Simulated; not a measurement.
# AlC: a trial structure relaxed, part 2 of 3

Aim: relax a trial structure of AlC and see where it ends.

DFT PBE, scalar-relativistic, plane waves, PAW.

## (4) Coarse relaxation

The input, input.yaml:

```yaml
crystal:
  lattice:
    - [3.19930516, 0.0, 0.0]
    - [0.0, 3.19930516, 0.0]
    - [0.0, 0.0, 3.19930516]
  atoms:
    - { symbol: Al, position: [0.0, 0.0, 0.0] }
    - { symbol: C, position: [0.5, 0.5, 0.5] }
basis:
  ecutwfc: 420
kpoints:
  mp_grid: { grid: [6, 6, 6] }
hamiltonian:
  xc: pbe
scf:
  occupations: { method: gaussian, width: 0.1 }
  lower_state_search: "off"
output:
  forces: true
  stress: true
  eigenvalues: true
relax:
  adjacent_minimum: "off"
  f_tol: 0.04
  max_steps: 70
  cell: { stress_tol: 0.4 }
```

On the command line:

```
$ dft run input.yaml --threads 1 --pin off --max-ram 2560MiB --backend cpu --events-out ev --progress --plain --runs-dir out
```

Output:

```text
Warning: RAYON_NUM_THREADS=1 ignored (pool sized by the plan → 1); use --threads N
Engine: dft, aarch64-unknown-linux-gnu
Pseudopotentials: kind: paw
Pseudopotential: Al, paw, valence charge 3, recommended cutoff 420 eV (normal), Al.paw
Pseudopotential: C, paw, valence charge 4, recommended cutoff 420 eV (normal), C.paw
Functional definition: PBE
  parameter kappa = 0.804
  parameter beta = 0.06672455060314922
  exchange = pbe_x(kappa = kappa, mu = beta*pi^2/3)
  correlation = pbe_c(beta = beta)
Crystal: 2 atoms, lattice volume = 32.747 Å³
Basis set: ecut = 420 eV, 619 PW (Γ), exchange–correlation on 48×48×48 points (8 copies of the dense FFT grid, shifted against one another)
Bands: 8, of which v1, the nominal top of the filled ones, is band 4 counted from 1 (3 counted from 0)
Symmetry: 48 space group operations
Space group: Pm-3m (ITA 221), of the structure as read, at distance tolerance 3.2e-5 Å
k-points: 20 of 216
Non-local potential: Al, projectors of the file, l = 0: 2, l = 1: 2, l = 2: 1
Non-local potential: C, projectors of the file, l = 0: 2, l = 1: 2, l = 2: 1
PAW form: soft (Blöchl's): semilocal exchange-correlation on the pseudo side does not see the compensation charge
PAW one-centre angular grid: Al, 110 points (default); XC on 64 Gauss nodes
PAW one-centre angular grid: C, 110 points (default); XC on 64 Gauss nodes
Initial density: superposition of atomic densities (neutral atoms: chi_scale 0, normalization atom), corrected by the library's trained network
Initial wavefunctions: pseudopotential atomic-orbital guess
Functional: x = pbe(κ = 0.804, μ = 0.2195149727645171), c = pbe(β = 0.06672455060314922)
SCF iter   1: F=—  HF=-784.048747 eV  |F-HF|=—  |Δ(HF+E_count)|=         —  Δρ=5.75e-3  dr2=2.05e-2  ethr=1.77e-3  ⟨swp⟩=5.5  Hψ=1131  notcnv=0
preconditioner: auto → none  [insulator: Δε(μ)=0.181 eV  Ē_g=8.966 eV  σ=0.100 eV  W_gap=0.56  n_scr=6 (ndim 8)  ℏωp=17.2 eV  f_vac=0.000  D(μ)=1.95/eV (n_scr^D=18)  ε∞_Penn≈4.7]
SCF iter   2: F=—  HF=-784.045149 eV  |F-HF|=—  |Δ(HF+E_count)|=   3.60e-3  Δρ=2.54e-3  dr2=3.77e-3  ethr=2.93e-4  ⟨swp⟩=1.0  Hψ=320  notcnv=0
SCF iter   3: F=—  HF=-784.044599 eV  |F-HF|=—  |Δ(HF+E_count)|=   5.50e-4  Δρ=2.18e-4  dr2=1.13e-5  ethr=5.38e-5  ⟨swp⟩=1.2  Hψ=165  notcnv=0
SCF iter   4: F=—  HF=-784.044574 eV  |F-HF|=—  |Δ(HF+E_count)|=   2.56e-5  Δρ=4.81e-5  dr2=6.86e-7  ethr=1.61e-7  ⟨swp⟩=2.2  Hψ=222  notcnv=0
iter 5 did not close the SCF: its close was put off for the readings that it lacked (scf_convergence_deferred on its scf_iter line)
SCF iter   5: F=-784.044574 eV  HF=-784.044574 eV  |F-HF|=3.36e-8  |Δ(HF+E_count)|=   3.67e-7  Δρ=1.16e-5  dr2=5.22e-8  ethr=9.80e-9  ⟨swp⟩=1.9  Hψ=213  notcnv=0
SCF iter   6: F=-784.044574 eV  HF=-784.044574 eV  |F-HF|=1.74e-10  |Δ(HF+E_count)|=   5.38e-9  Δρ=1.02e-6  dr2=3.13e-10  ethr=7.46e-10  ⟨swp⟩=2.8  Hψ=549  notcnv=0
SCF 1 converged in 6 iterations: F = -784.044574 eV  dr2 = 3.13e-10
relax step   1: F+E_penalty+E_count = -784.04457403 eV  Δ(F+E_penalty+E_count) = +0.000e0 eV  max|allowed force component| = 1.085e-30 eV/Å  Δτ_max = 0.0000 Å  P = -26.771 GPa  Ω = 32.747 Å³  (6 SCF iters, dr2 threshold 1.00e-7 eV, accepted)
Crystal: 2 atoms, lattice volume = 28.187 Å³
Basis set: ecut = 420 eV, 515 PW (Γ), exchange–correlation on 48×48×48 points (8 copies of the dense FFT grid, shifted against one another)
Initial density: handed on by an earlier stage of this run
Initial wavefunctions: those handed on with the density
iter 1 solved again at ethr=1.48e-3 eV; its pass at ethr=3.10e-3 eV (dr2=1.04e-1 eV) is discarded
SCF iter   1: F=—  HF=-784.845790 eV  |F-HF|=—  |Δ(HF+E_count)|=         —  Δρ=1.45e-2  dr2=1.05e-1  ethr=1.48e-3  ⟨swp⟩=1.0  Hψ=1443  notcnv=0
preconditioner: auto → none  [metal: Δε(μ)=0.085 eV  Ē_g=10.024 eV  σ=0.100 eV  W_gap=0.43  n_scr=6 (ndim 8)  ℏωp=18.5 eV  f_vac=0.000  D(μ)=1.66/eV (n_scr^D=18)]
SCF iter   2: F=—  HF=-784.828413 eV  |F-HF|=—  |Δ(HF+E_count)|=   1.74e-2  Δρ=6.82e-3  dr2=2.36e-2  ethr=1.48e-3  ⟨swp⟩=1.0  Hψ=160  notcnv=0
SCF iter   3: F=—  HF=-784.822644 eV  |F-HF|=—  |Δ(HF+E_count)|=   5.77e-3  Δρ=1.09e-3  dr2=5.41e-4  ethr=3.37e-4  ⟨swp⟩=1.4  Hψ=177  notcnv=0
SCF iter   4: F=—  HF=-784.822555 eV  |F-HF|=—  |Δ(HF+E_count)|=   8.87e-5  Δρ=9.26e-5  dr2=3.44e-6  ethr=7.73e-6  ⟨swp⟩=1.8  Hψ=216  notcnv=0
SCF iter   5: F=—  HF=-784.822542 eV  |F-HF|=—  |Δ(HF+E_count)|=   1.28e-5  Δρ=1.82e-5  dr2=1.58e-7  ethr=4.91e-8  ⟨swp⟩=1.9  Hψ=214  notcnv=0
SCF iter   6: F=-784.822542 eV  HF=-784.822542 eV  |F-HF|=7.51e-9  |Δ(HF+E_count)|=   3.87e-8  Δρ=4.41e-6  dr2=9.40e-9  ethr=2.25e-9  ⟨swp⟩=2.2  Hψ=541  notcnv=0
SCF 2 converged in 6 iterations: F = -784.822542 eV  dr2 = 9.40e-9
relax step   2: F+E_penalty+E_count = -784.82254198 eV  Δ(F+E_penalty+E_count) = -7.780e-1 eV  max|allowed force component| = 4.088e-31 eV/Å  Δτ_max = 0.0000 Å  P = -27.123 GPa  Ω = 28.187 Å³  energy of the carried Pulay correction = +4.224e-3 eV  (6 SCF iters, dr2 threshold 2.00e-7 eV, accepted)
Crystal: 2 atoms, lattice volume = 24.072 Å³
Basis set: ecut = 420 eV, 461 PW (Γ), exchange–correlation on 48×48×48 points (8 copies of the dense FFT grid, shifted against one another)
iter 1 solved again at ethr=2.13e-3 eV; its pass at ethr=3.10e-3 eV (dr2=1.49e-1 eV) is discarded
SCF iter   1: F=—  HF=-785.505694 eV  |F-HF|=—  |Δ(HF+E_count)|=         —  Δρ=1.98e-2  dr2=1.49e-1  ethr=2.13e-3  ⟨swp⟩=1.0  Hψ=1455  notcnv=0
preconditioner: auto → none  [metal: Δε(μ)=0.055 eV  Ē_g=11.271 eV  σ=0.100 eV  W_gap=0.28  n_scr=6 (ndim 8)  ℏωp=20.0 eV  f_vac=0.000  D(μ)=2.03/eV (n_scr^D=26)]
SCF iter   2: F=—  HF=-785.478048 eV  |F-HF|=—  |Δ(HF+E_count)|=   2.76e-2  Δρ=8.26e-3  dr2=2.64e-2  ethr=2.13e-3  ⟨swp⟩=1.1  Hψ=161  notcnv=0
SCF iter   3: F=—  HF=-785.472201 eV  |F-HF|=—  |Δ(HF+E_count)|=   5.85e-3  Δρ=6.08e-4  dr2=6.10e-5  ethr=3.78e-4  ⟨swp⟩=1.6  Hψ=190  notcnv=0
SCF iter   4: F=—  HF=-785.472243 eV  |F-HF|=—  |Δ(HF+E_count)|=   4.12e-5  Δρ=1.92e-4  dr2=1.44e-5  ethr=8.72e-7  ⟨swp⟩=2.2  Hψ=250  notcnv=0
SCF iter   5: F=—  HF=-785.472240 eV  |F-HF|=—  |Δ(HF+E_count)|=   2.90e-6  Δρ=3.99e-5  dr2=6.13e-7  ethr=2.06e-7  ⟨swp⟩=1.1  Hψ=166  notcnv=0
SCF iter   6: F=-785.472240 eV  HF=-785.472240 eV  |F-HF|=1.10e-9  |Δ(HF+E_count)|=   1.09e-7  Δρ=2.06e-6  dr2=1.59e-9  ethr=2.86e-9  ⟨swp⟩=4.7  Hψ=745  notcnv=0
SCF 3 converged in 6 iterations: F = -785.472240 eV  dr2 = 1.59e-9
relax step   3: F+E_penalty+E_count = -785.47223966 eV  Δ(F+E_penalty+E_count) = -6.497e-1 eV  max|allowed force component| = 3.221e-30 eV/Å  Δτ_max = 0.0000 Å  P = -21.837 GPa  Ω = 24.072 Å³  energy of the carried Pulay correction = +8.622e-3 eV  (6 SCF iters, dr2 threshold 2.00e-7 eV, accepted)
Crystal: 2 atoms, lattice volume = 20.289 Å³
Basis set: ecut = 420 eV, 389 PW (Γ), exchange–correlation on 48×48×48 points (8 copies of the dense FFT grid, shifted against one another)
iter 1 solved again at ethr=2.81e-3 eV; its pass at ethr=3.10e-3 eV (dr2=1.97e-1 eV) is discarded
SCF iter   1: F=—  HF=-785.889886 eV  |F-HF|=—  |Δ(HF+E_count)|=         —  Δρ=2.63e-2  dr2=1.97e-1  ethr=2.81e-3  ⟨swp⟩=1.0  Hψ=1447  notcnv=0
preconditioner: auto → none  [metal: Δε(μ)=0.068 eV  Ē_g=12.811 eV  σ=0.100 eV  W_gap=0.36  n_scr=0 (ndim 8)  ℏωp=21.8 eV  f_vac=0.000  D(μ)=1.75/eV (n_scr^D=18)]
SCF iter   2: F=—  HF=-785.840745 eV  |F-HF|=—  |Δ(HF+E_count)|=   4.91e-2  Δρ=6.16e-3  dr2=1.13e-2  ethr=2.81e-3  ⟨swp⟩=2.1  Hψ=231  notcnv=0
SCF iter   3: F=—  HF=-785.837248 eV  |F-HF|=—  |Δ(HF+E_count)|=   3.50e-3  Δρ=1.05e-3  dr2=2.46e-4  ethr=1.61e-4  ⟨swp⟩=1.8  Hψ=205  notcnv=0
SCF iter   4: F=—  HF=-785.837197 eV  |F-HF|=—  |Δ(HF+E_count)|=   5.09e-5  Δρ=2.84e-4  dr2=2.16e-5  ethr=3.52e-6  ⟨swp⟩=2.2  Hψ=220  notcnv=0
SCF iter   5: F=—  HF=-785.837189 eV  |F-HF|=—  |Δ(HF+E_count)|=   7.93e-6  Δρ=4.59e-5  dr2=5.74e-7  ethr=3.09e-7  ⟨swp⟩=1.6  Hψ=196  notcnv=0
SCF iter   6: F=-785.837189 eV  HF=-785.837189 eV  |F-HF|=5.33e-9  |Δ(HF+E_count)|=   1.55e-7  Δρ=5.19e-6  dr2=6.96e-9  ethr=2.86e-9  ⟨swp⟩=4.4  Hψ=701  notcnv=0
SCF 4 converged in 6 iterations: F = -785.837189 eV  dr2 = 6.96e-9
relax step   4: F+E_penalty+E_count = -785.83718875 eV  Δ(F+E_penalty+E_count) = -3.649e-1 eV  max|allowed force component| = 5.136e-31 eV/Å  Δτ_max = 0.0000 Å  P = -5.873 GPa  Ω = 20.289 Å³  energy of the carried Pulay correction = +1.327e-2 eV  (6 SCF iters, dr2 threshold 2.00e-7 eV, accepted)
Crystal: 2 atoms, lattice volume = 19.456 Å³
iter 1 solved again at ethr=1.46e-4 eV; its pass at ethr=3.10e-3 eV (dr2=1.02e-2 eV) is discarded
SCF iter   1: F=—  HF=-785.855731 eV  |F-HF|=—  |Δ(HF+E_count)|=         —  Δρ=6.23e-3  dr2=1.02e-2  ethr=1.46e-4  ⟨swp⟩=1.0  Hψ=1310  notcnv=0
preconditioner: auto → none  [insulator: Δε(μ)=0.102 eV  Ē_g=13.141 eV  σ=0.100 eV  W_gap=0.52  n_scr=0 (ndim 8)  ℏωp=22.3 eV  f_vac=0.000  D(μ)=1.61/eV (n_scr^D=18)  ε∞_Penn≈3.9]
SCF iter   2: F=—  HF=-785.853335 eV  |F-HF|=—  |Δ(HF+E_count)|=   2.40e-3  Δρ=2.66e-3  dr2=1.89e-3  ethr=1.46e-4  ⟨swp⟩=1.0  Hψ=160  notcnv=0
SCF iter   3: F=—  HF=-785.852762 eV  |F-HF|=—  |Δ(HF+E_count)|=   5.73e-4  Δρ=2.74e-4  dr2=1.63e-5  ethr=2.70e-5  ⟨swp⟩=1.9  Hψ=201  notcnv=0
SCF iter   4: F=—  HF=-785.852754 eV  |F-HF|=—  |Δ(HF+E_count)|=   8.66e-6  Δρ=3.00e-5  dr2=1.13e-7  ethr=2.33e-7  ⟨swp⟩=1.9  Hψ=212  notcnv=0
iter 5 did not close the SCF: its close was put off for the readings that it lacked (scf_convergence_deferred on its scf_iter line)
SCF iter   5: F=-785.852754 eV  HF=-785.852754 eV  |F-HF|=1.12e-9  |Δ(HF+E_count)|=   3.08e-8  Δρ=3.35e-6  dr2=2.01e-9  ethr=1.61e-9  ⟨swp⟩=2.1  Hψ=222  notcnv=0
SCF iter   6: F=-785.852754 eV  HF=-785.852754 eV  |F-HF|=3.75e-11  |Δ(HF+E_count)|=  2.58e-10  Δρ=4.52e-7  dr2=5.03e-11  ethr=2.88e-11  ⟨swp⟩=1.2  Hψ=467  notcnv=0
SCF 5 converged in 6 iterations: F = -785.852754 eV  dr2 = 5.03e-11
relax step   5: F+E_penalty+E_count = -785.85275378 eV  Δ(F+E_penalty+E_count) = -1.557e-2 eV  max|allowed force component| = 1.253e-30 eV/Å  Δτ_max = 0.0000 Å  P = +0.549 GPa  Ω = 19.456 Å³  energy of the carried Pulay correction = +1.438e-2 eV  (6 SCF iters, dr2 threshold 2.00e-7 eV, accepted)
Crystal: 2 atoms, lattice volume = 19.519 Å³
iter 1 solved again at ethr=7.66e-7 eV; its pass at ethr=3.10e-3 eV (dr2=5.36e-5 eV) is discarded
SCF iter   1: F=—  HF=-785.852803 eV  |F-HF|=—  |Δ(HF+E_count)|=         —  Δρ=4.52e-4  dr2=5.38e-5  ethr=7.66e-7  ⟨swp⟩=1.0  Hψ=1178  notcnv=0
preconditioner: auto → none  [insulator: Δε(μ)=0.108 eV  Ē_g=13.086 eV  σ=0.100 eV  W_gap=0.54  n_scr=0 (ndim 8)  ℏωp=22.2 eV  f_vac=0.000  D(μ)=1.36/eV (n_scr^D=18)  ε∞_Penn≈3.9]
SCF iter   2: F=—  HF=-785.852781 eV  |F-HF|=—  |Δ(HF+E_count)|=   2.23e-5  Δρ=1.68e-4  dr2=7.76e-6  ethr=7.66e-7  ⟨swp⟩=1.2  Hψ=172  notcnv=0
iter 3 did not close the SCF: its close was put off for the readings that it lacked (scf_convergence_deferred on its scf_iter line)
SCF iter   3: F=-785.852778 eV  HF=-785.852778 eV  |F-HF|=7.38e-9  |Δ(HF+E_count)|=   2.56e-6  Δρ=1.23e-5  dr2=8.93e-9  ethr=1.11e-7  ⟨swp⟩=1.9  Hψ=204  notcnv=0
iter 4 did not close the SCF: its close was put off for the readings that it lacked (scf_convergence_deferred on its scf_iter line)
SCF iter   4: F=-785.852778 eV  HF=-785.852778 eV  |F-HF|=2.59e-10  |Δ(HF+E_count)|=   9.17e-9  Δρ=1.21e-6  dr2=3.33e-10  ethr=1.28e-10  ⟨swp⟩=2.1  Hψ=228  notcnv=0
iter 5 did not close the SCF: its close was put off for the readings that it lacked (scf_convergence_deferred on its scf_iter line)
SCF iter   5: F=-785.852778 eV  HF=-785.852778 eV  |F-HF|=1.48e-12  |Δ(HF+E_count)|=  9.32e-11  Δρ=1.08e-7  dr2=6.71e-13  ethr=4.76e-12  ⟨swp⟩=2.0  Hψ=207  notcnv=0
SCF iter   6: F=-785.852778 eV  HF=-785.852778 eV  |F-HF|=0.00e0  |Δ(HF+E_count)|=  1.48e-12  Δρ=3.71e-9  dr2=1.02e-15  ethr=1.00e-12  ⟨swp⟩=1.1  Hψ=401  notcnv=0
SCF 6 converged in 6 iterations: F = -785.852778 eV  dr2 = 1.02e-15
relax step   6: F+E_penalty+E_count = -785.85277820 eV  Δ(F+E_penalty+E_count) = -2.442e-5 eV  max|allowed force component| = 3.657e-31 eV/Å  Δτ_max = 0.0000 Å  P = +0.010 GPa  Ω = 19.519 Å³  energy of the carried Pulay correction = +1.429e-2 eV  (6 SCF iters, dr2 threshold 2.00e-7 eV, accepted)
Basis set: ecut = 420 eV, 389 PW (Γ), exchange–correlation on 36×36×36 points (8 copies of the dense FFT grid, shifted against one another)
Initial wavefunctions: pseudopotential atomic-orbital guess (no wavefunctions were taken with the density)
iter 1 solved again at ethr=7.89e-8 eV; its pass at ethr=3.10e-3 eV (dr2=5.52e-6 eV) is discarded
SCF iter   1: F=—  HF=-785.849503 eV  |F-HF|=—  |Δ(HF+E_count)|=         —  Δρ=4.48e-4  dr2=5.75e-6  ethr=7.89e-8  ⟨swp⟩=2.4  Hψ=1508  notcnv=0
preconditioner: auto → none  [insulator: Δε(μ)=0.107 eV  Ē_g=13.088 eV  σ=0.100 eV  W_gap=0.54  n_scr=0 (ndim 8)  ℏωp=22.2 eV  f_vac=0.000  D(μ)=1.37/eV (n_scr^D=18)  ε∞_Penn≈3.9]
SCF iter   2: F=—  HF=-785.849557 eV  |F-HF|=—  |Δ(HF+E_count)|=   5.36e-5  Δρ=2.22e-4  dr2=1.10e-6  ethr=7.89e-8  ⟨swp⟩=2.0  Hψ=230  notcnv=0
SCF iter   3: F=—  HF=-785.849562 eV  |F-HF|=—  |Δ(HF+E_count)|=   5.02e-6  Δρ=2.12e-5  dr2=1.08e-8  ethr=1.57e-8  ⟨swp⟩=2.1  Hψ=230  notcnv=0
iter 4 did not close the SCF: its close was put off for the readings that it lacked (scf_convergence_deferred on its scf_iter line)
SCF iter   4: F=-785.849562 eV  HF=-785.849562 eV  |F-HF|=2.45e-10  |Δ(HF+E_count)|=   5.64e-8  Δρ=1.96e-6  dr2=2.15e-10  ethr=1.54e-10  ⟨swp⟩=2.1  Hψ=230  notcnv=0
iter 5 did not close the SCF: its close was put off for the readings that it lacked (scf_convergence_deferred on its scf_iter line)
SCF iter   5: F=-785.849562 eV  HF=-785.849562 eV  |F-HF|=4.55e-13  |Δ(HF+E_count)|=  2.76e-10  Δρ=1.06e-7  dr2=1.65e-12  ethr=3.07e-12  ⟨swp⟩=2.0  Hψ=232  notcnv=0
SCF iter   6: F=-785.849562 eV  HF=-785.849562 eV  |F-HF|=2.27e-13  |Δ(HF+E_count)|=  2.27e-13  Δρ=5.65e-9  dr2=8.15e-15  ethr=1.00e-12  ⟨swp⟩=1.2  Hψ=432  notcnv=0
SCF 7 converged in 6 iterations: F = -785.849562 eV  dr2 = 8.15e-15
relax step   7: F+E_penalty+E_count = -785.84956185 eV  Δ(F+E_penalty+E_count) = +3.216e-3 eV  max|allowed force component| = 4.561e-31 eV/Å  Δτ_max = 0.0000 Å  P = -0.200 GPa  Ω = 19.519 Å³  stress off target by 2.00e-1 GPa  SCF on the basis re-selected at this cell (its energy is not comparable with the rows above)  (6 SCF iters)
basis re-selected at this cell: Δ(F+E_penalty+E_count) = +3.216e-3 eV, ΔP = -0.211 GPa vs the last step (what re-selecting the basis moved, of the pressure what is left beyond the Pulay correction that the steps carried, after the strain that the cell walked since its last selection, with what the two solves' SCF thresholds leave and, on support functions, any second-order correction that the steps lacked; it is no measure of the basis error at this ecutwfc). The dense FFT grid was sized anew with the basis: this SCF ran on 18×18×18 points, the steps before it on 24×24×24, so part of this shift can come from that change (see relax.cell in the input reference). This SCF's stress stands 2.00e-1 GPa from its target on what of the cell is left free (relax.cell.stress_tol is 4.00e-1 GPa) and its largest allowed force component is 4.56e-31 eV/Å (relax.f_tol is 4.00e-2 eV/Å): within both
SCF converged after 6 iterations
Free energy (F): -785.849562 eV
Harris-Foulkes:  -785.849562 eV  (|F-HF|=2.27e-13)
Internal energy: -785.842711 eV  (E = F + TS)
E sigma→0 (E₀):  -785.846137 eV
Entropy (-TS):   -0.006851 eV (-3.425 meV/atom)
Fermi energy:    11.001899 eV
--- Per-component energies (eV) ---
  E_band       = 32.839877
  E_kinetic    = 110.138731
  E_local      = -60.180746  (includes V_loc(G=0)·N_el)
  E_nonlocal   = 37.007351
  E_hartree    = 21.964583
  E_xc         = -88.376645
  E_vxc        = -89.360194  (∫ρ·V_xc dr)
  E_paw        = -565.254574  (= ΣΔE_a)
  E_vpaw       = -8.694437  (= ΣTr[D̂ρ^β])
  E_aug_tail   = 0.000005  (compensation charges beyond the density's cutoff)
  E_ewald      = -241.141416
  E_smearing   = -0.006851  (= −TS)
  E_closure    = 0.000000  (closes the sum)
  Σ components = -785.849562   (vs F -785.849562, Δ=0.00e0)
--- Forces (eV/Å), atoms counted from 1 ---
  atom   1  Al     0.00000000    -0.00000000     0.00000000
  atom   2  C      0.00000000    -0.00000000     0.00000000
  max |Σ_I F_I| component: 9.29e-31 eV/Å
--- Stress (GPa, compression-positive) ---
       -0.200375       0.000000      -0.000000
        0.000000      -0.200375       0.000000
       -0.000000       0.000000      -0.200375
  P = ⅓ Tr σ = -0.2004 GPa (-2.004 kbar)
--- Band table (eV; the first three rows and the last of 20) ---
  k-point 0: bands = ["-4.8330", "10.6814", "10.6814", "10.6814", "14.6574", "16.6799", "16.6799", "26.4424"]
  k-point 1: bands = ["-4.3415", "7.6622", "10.9661", "10.9661", "15.4382", "17.2146", "19.1308", "25.1301"]
  k-point 2: bands = ["-2.9375", "3.7019", "11.6343", "11.6343", "16.5557", "18.7436", "20.2336", "22.7018"]
  k-point 19: bands = ["3.9129", "7.0628", "7.0628", "7.0628", "11.9533", "11.9533", "11.9533", "17.0387"]
--- Relaxed structure (6 steps of the walk, 6 accepted, 1 SCFs on fresh bases) ---
  F+E_penalty+E_count = -785.84956185 eV   max|allowed force component| = 4.561e-31 eV/Å   (the final SCF, on the basis selected at the relaxed cell)
  cell:  # Å, volume = 19.5193 Å³
    - [2.6924951610581203, -8.987673073807101e-34, 6.33951940027465e-34]
    - [-8.987673073807101e-34, 2.6924951610581203, 6.419766481290786e-34]
    - [6.33951940027465e-34, 3.851859888774472e-34, 2.6924951610581203]
  atoms:
    - { symbol: Al, position: [1.6052901890211203e-33, -1.6052901890211164e-34, 1.6052901890211239e-34] }
    - { symbol: C, position: [0.5, 0.5, 0.5] }
```

It took 3.4 s on 1 thread of Arm Neoverse V2, shared host; peak memory 0.26 GiB.

The steps of the relaxation:

```csv
step,E - E(step 1) (eV/cell),largest force component (eV/Å),pressure (GPa),volume (Å³)
1,0.0000,0.0000,-26.77,32.75
2,-0.7780,0.0000,-27.12,28.19
3,-1.4277,0.0000,-21.84,24.07
4,-1.7926,0.0000,-5.87,20.29
5,-1.8082,0.0000,0.55,19.46
6,-1.8082,0.0000,0.01,19.52
7,-1.8050,0.0000,-0.20,19.52
```

Step 1 is the start. Step 7 repeats the geometry before it on a plane-wave basis chosen anew for that cell, so its energy need not be comparable with the rows above.

|  | before | after | change |
| --- | --- | --- | --- |
| a (Å) | 3.199 | 2.692 | -15.8 % |
| b (Å) | 3.199 | 2.692 | -15.8 % |
| c (Å) | 3.199 | 2.692 | -15.8 % |
| volume (Å³/atom) | 16.37 | 9.76 | -40.4 % |
| shortest distance (Å) | 2.771 | 2.332 | -15.8 % |
| space group (0.01 Å) | Pm-3m | Pm-3m | same |

Forces and stress were held to the start's 48 operations: a distortion of lower symmetry was not tested.

## (5) Spin check on a coarse mesh

The input, input.yaml:

```yaml
crystal:
  lattice:
    - [2.6924951611, 0.0, 0.0]
    - [0.0, 2.6924951611, 0.0]
    - [0.0, 0.0, 2.6924951611]
  atoms:
    - { symbol: Al, position: [0.0, 0.0, 0.0] }
    - { symbol: C, position: [0.5, 0.5, 0.5], spin: 1.0 }
basis:
  ecutwfc: 420
kpoints:
  mp_grid: { grid: [6, 6, 6] }
hamiltonian:
  xc: pbe
scf:
  occupations: { method: gaussian, width: 0.1 }
  lower_state_search: "off"
output:
  forces: true
  stress: true
  eigenvalues: true
  populations: true
magnetization:
  spin_polarized: true
```

On the command line:

```
$ dft run input.yaml --threads 1 --pin off --max-ram 2560MiB --backend cpu --events-out ev --progress --plain --runs-dir out
```

Output, cut to the lines that bear on the results:

```text
[...]
SCF converged after 17 iterations
Magnetization: 0.0000 μB (3.5000 up, 3.5000 down)
Absolute magnetization: 0.0000 μB (∫|ρ↑−ρ↓|, with the PAW one-centre terms)
Spin contamination: 0.0000 ħ² per cell (⟨S²⟩ above its minimum at these occupations)
Per-site moments (μB) at R_I (Å): [(-4.5581420018281053e-8, 0.9618547987452009), (3.1973278667271066e-6, 0.9618547987452009)]
Free energy (F): -785.849562 eV
[...]
        0.000000      -0.200377       0.000000
        0.000000       0.000000      -0.200377
  P = ⅓ Tr σ = -0.2004 GPa (-2.004 kbar)
--- Band table (eV; the first three rows and the last of 40) ---
  k-point 0 ↑: bands = ["-4.8330", "10.6814", "10.6814", "10.6814", "14.6574", "16.6799", "16.6799", "26.4424"]
[...]
--- Löwdin populations: 2 sites ---
  site symbol       q [e]    m [muB]
     0     Al      2.1526    -0.0000
     1      C      4.7610     0.0000
  spilling = 0.012344 (of n_electrons = 7.000000)
```

It took 1.1 s on 1 thread of Arm Neoverse V2, shared host; peak memory 0.23 GiB.

Site by site:

```tsv
atom	Löwdin electrons
Al1	2.15
C2	4.76
```

The same cell is solved with trial moments on C. The largest site moment that stays is 0.00 μB and the cell's total 0.00 μB. The workflow keeps spin only above 0.25 μB on a site, so the next run goes without spin.

(Part 2 of 3 ends here.)
